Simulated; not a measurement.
# C₂H₅FTe, SMILES CC(F)[TeH]: a polarisability from point charges

With the DFT code, driven from Python.

The cells in order, each with its output:

```python
import warnings

import dft as az
from ase import Atoms
import numpy as np
```

```python
SETTINGS = {
    "basis": "def2-SVPD",
    "functional": "CAM-B3LYP",
}
```

```python
warnings.simplefilter("ignore", az.DeckWarning)

atoms = Atoms(["C", "C", "F", "Te", "H", "H", "H", "H", "H"], positions=[
    (0.5754, 0.5189, -0.5701),
    (0.0642, -0.7313, 0.075),
    (0.1195, -1.7672, -0.8449),
    (-1.8889, -0.5314, 0.7433),
    (-0.1162, 0.7902, -1.4727),
    (0.4733, 1.4163, 0.1447),
    (1.6036, 0.459, -0.9235),
    (0.7546, -0.9369, 0.9422),
    (-1.4971, 0.7361, 1.8889),
])
geometry = az.Crystal.molecule_from_ase(atoms)
```

```python
base = geometry.calculation().basis(gaussian=SETTINGS["basis"]).functional(SETTINGS["functional"]).forces()
# charges +q and -q at -R and +R make a nearly even field 2 k q / R^2 at the centre
centre = np.mean([site.position_ang for site in geometry.cartesian_sites], axis=0)
field = 2 * 14.399645 * 3.0 / 30.0 ** 2
```

```python
def dipole(axis, sign):
    arm = 30.0 * np.eye(3)[axis]
    pair = [{"charge": sign * 3.0, "position_ang": (centre - arm).tolist()}, {"charge": -sign * 3.0, "position_ang": (centre + arm).tolist()}]
    deck = base.input().set(az.key.basis.gaussian.point_charges, pair)
    return np.array(az.Session.from_dict(deck).plan().execute().report["charge_distribution"]["dipole_moment_e_ang"])


print(f"field {field:.4f} V/A")
alpha = np.array([(dipole(axis, 1) - dipole(axis, -1)) / (2 * field) * 14.399645 for axis in range(3)])
print("polarisability tensor (A^3)")
print(np.array2string(alpha, precision=3, suppress_small=True))
print(f"mean {np.trace(alpha) / 3:.3f} A^3 = {np.trace(alpha) / 3 / 0.14818471:.2f} bohr^3")
```

    field 0.0960 V/A
    polarisability tensor (A^3)
    [[10.922  0.223 -0.983]
     [ 0.215  9.635  0.069]
     [-0.98   0.067  9.957]]
    mean 10.171 A^3 = 68.64 bohr^3

Caveats:
- The geometry is a force-field or estimated start, not a minimum of this method, and the basis set is short of its limit. The field of two point charges is only nearly even.
- def2 sets replace the cores of elements past krypton by effective core potentials.
- The whole script took 100 s on 1 thread of Arm Neoverse N1 (shared host), peak memory 0.49 GiB.
